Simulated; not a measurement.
# InH3 (SMILES [InH3]): RPA@PBE/STO-3G

Aim: the electronic atomisation energy of InH3 at RPA@PBE/STO-3G, from 3 runs. 

The calculation is run with an electronic-structure code.

29 further runs of the same task are left out: 1 that didn't finish, 28 set aside as unsound or not needed.

**1. The system as given**

InH3 has 4 atoms, charge 0, and is taken as a singlet. As SMILES, `[InH3]`. Geometry: relaxed at PBE0-D4/def2-TZVP.

Bond lengths: In1–H2 1.724 Å, In1–H3 1.724 Å, In1–H4 1.724 Å. Angles: H2–In1–H3 120.0°, H2–In1–H4 120.0°, H3–In1–H4 120.0°.

**2. A single-point energy at RPA@PBE/STO-3G**

molecule.yaml reads:

```yaml
crystal:
  periodic: [false, false, false]
  atoms:
    - {symbol: In, position_ang: [0.013900, -0.015100, -0.005100]}
    - {symbol: H, position_ang: [0.415500, 1.516000, 0.678200]}
    - {symbol: H, position_ang: [-1.095600, -0.107300, -1.321400]}
    - {symbol: H, position_ang: [0.721800, -1.454000, 0.628000]}
basis:
  gaussian:
    orbitals: STO-3G
correlation:
  method: rpa
  frozen_orbitals: {H: 0, In: 18}
hamiltonian:
  xc: {name: PBE}
accuracy: high
```

Run with:

```
$ dft run molecule.yaml --threads 1 --pin off --max-ram 2610MiB --events-out events.jsonl --progress --plain --runs-dir runs
```

Log:

```text
Warning: RAYON_NUM_THREADS=1 ignored (pool sized by the plan → 1); use --threads N
Functional definition: PBE
  name "PBE"
  parameter kappa = 0.804
  parameter beta = 0.06672455060314922
  exchange = pbe_x(kappa = kappa, mu = beta*pi^2/3)
  correlation = pbe_c(beta = beta)
526 factors; integrals over basis functions are off by at most 3.8e-9 eV
mean field evaluation 1: about -154721.7785 eV, gradient 2.5e1 eV
mean field evaluation 2: about -154721.7429 eV, gradient 2.5e1 eV
mean field evaluation 4: about -154724.1111 eV, gradient 1.2e0 eV
mean field evaluation 8: about -154724.1153 eV, gradient 2.3e-4 eV
mean field -154724.11530802 eV, -5686.0063617977 hartree, gradient 5.7e-8 eV, S^2 0.000000; 0 other end points of the search recorded, 0 dependent functions left out
18 core orbitals not correlated: weight in the atoms' cores, before any rotation towards them, 1.000 or more for the frozen orbitals, at most 0.000 for the correlated occupied ones
reference -154684.77192627 eV, -5684.5605191861 hartree; 8, 8 occupied and 4, 4 virtual orbitals, 526 factors
Total energy: -154687.37709299 eV, -5684.6562572974 hartree
```

It took 2 s on 1 thread of Arm Neoverse V1, shared host; peak memory 0.1 GiB.

**3. The H atom**

in.yaml reads:

```yaml
crystal:
  periodic: [false, false, false]
  atoms:
    - {symbol: H, position_ang: [0.000000, 0.000000, 0.000000]}
basis:
  gaussian: {orbitals: STO-3G}
correlation: {method: rpa, frozen_orbitals: {H: 0}}
magnetization: {spin_polarized: true, initial_magnetization: 1}
hamiltonian: {xc: pbe}
accuracy: high
```

Run the same way, it converges to -0.46658 Eh (log not shown).

**4. The In atom, same level**

input.yaml reads:

```yaml
crystal:
  periodic: [false, false, false]
  atoms:
    - {symbol: In, position_ang: [0.000000, 0.000000, 0.000000]}
basis:
  gaussian:
    orbitals: STO-3G
total_charge: 0
magnetization:
  spin_polarized: true
  initial_magnetization: 1
hamiltonian:
  xc: {name: PBE}
correlation:
  method: rpa
  frozen_orbitals: {In: 18}
accuracy: high
```

Run with:

```
$ dft run input.yaml --threads 1 --pin off --max-ram 2610MiB --events-out events.jsonl --progress --plain --runs-dir runs
```

Log:

```text
Warning: RAYON_NUM_THREADS=1 ignored (pool sized by the plan → 1); use --threads N
[... 6 set-up lines as earlier in the session ...]
251 factors; integrals over basis functions are off by at most 4.7e-9 eV
mean field evaluation 1: about -154672.5389 eV, gradient 3.0e-1 eV
mean field evaluation 2: about -154672.5375 eV, gradient 3.0e-1 eV
mean field evaluation 4: about -154672.5378 eV, gradient 2.7e-4 eV
mean field evaluation 8: about -154672.5378 eV, gradient 1.5e-7 eV
mean field evaluation 16: about -154665.3518 eV, gradient 8.9e0 eV
mean field evaluation 32: about -154665.8010 eV, gradient 8.2e0 eV
mean field evaluation 64: about -154665.1482 eV, gradient 8.1e0 eV
mean field evaluation 96: about -154664.3830 eV, gradient 8.1e0 eV
mean field -154672.53779491 eV, -5684.1109231515 hartree, gradient 1.0e-8 eV, S^2 0.750000; 3 other end points of the search recorded, 0 dependent functions left out
18 core orbitals not correlated: weight in the atoms' cores, before any rotation towards them, 1.000 or more for the frozen orbitals, at most 0.000 for the correlated occupied ones
reference -154636.17481771 eV, -5682.7746083868 hartree; 7, 6 occupied and 2, 3 virtual orbitals, 251 factors
Total energy: -154637.89450264 eV, -5682.8378056424 hartree
```

Wall time 2.6 s (1 thread of Arm Neoverse V1, shared host); peak memory 0.1 GiB.

**5. What came out**

Level: RPA@PBE/STO-3G, 18 core orbitals frozen.

| quantity | value |
| --- | --- |
| molecule: total energy | -5684.65626 Eh |
| molecule: RPA correlation energy (valence) | -95.7 mEh |
| H atom: total energy | -0.46658 Eh |
| H atom: RPA correlation energy | 0.0 mEh |
| H atom: ⟨S²⟩ of the reference determinant | 0.750 |
| In atom: total energy | -5682.83781 Eh |
| In atom: RPA correlation energy (valence) | -63.2 mEh |
| In atom: ⟨S²⟩ of the reference determinant | 0.750 |
| electronic atomisation energy | 11.394 eV |

Taking the molecule apart into free atoms costs 11.39 eV (1099 kJ/mol), before zero-point energy and without spin-orbit coupling. In a minimal basis such a difference can be off by several eV, whatever the method. Relativity is left out (molecule) although the molecule holds a heavy atom. Relativity is left out (In atom) although the molecule holds a heavy atom.
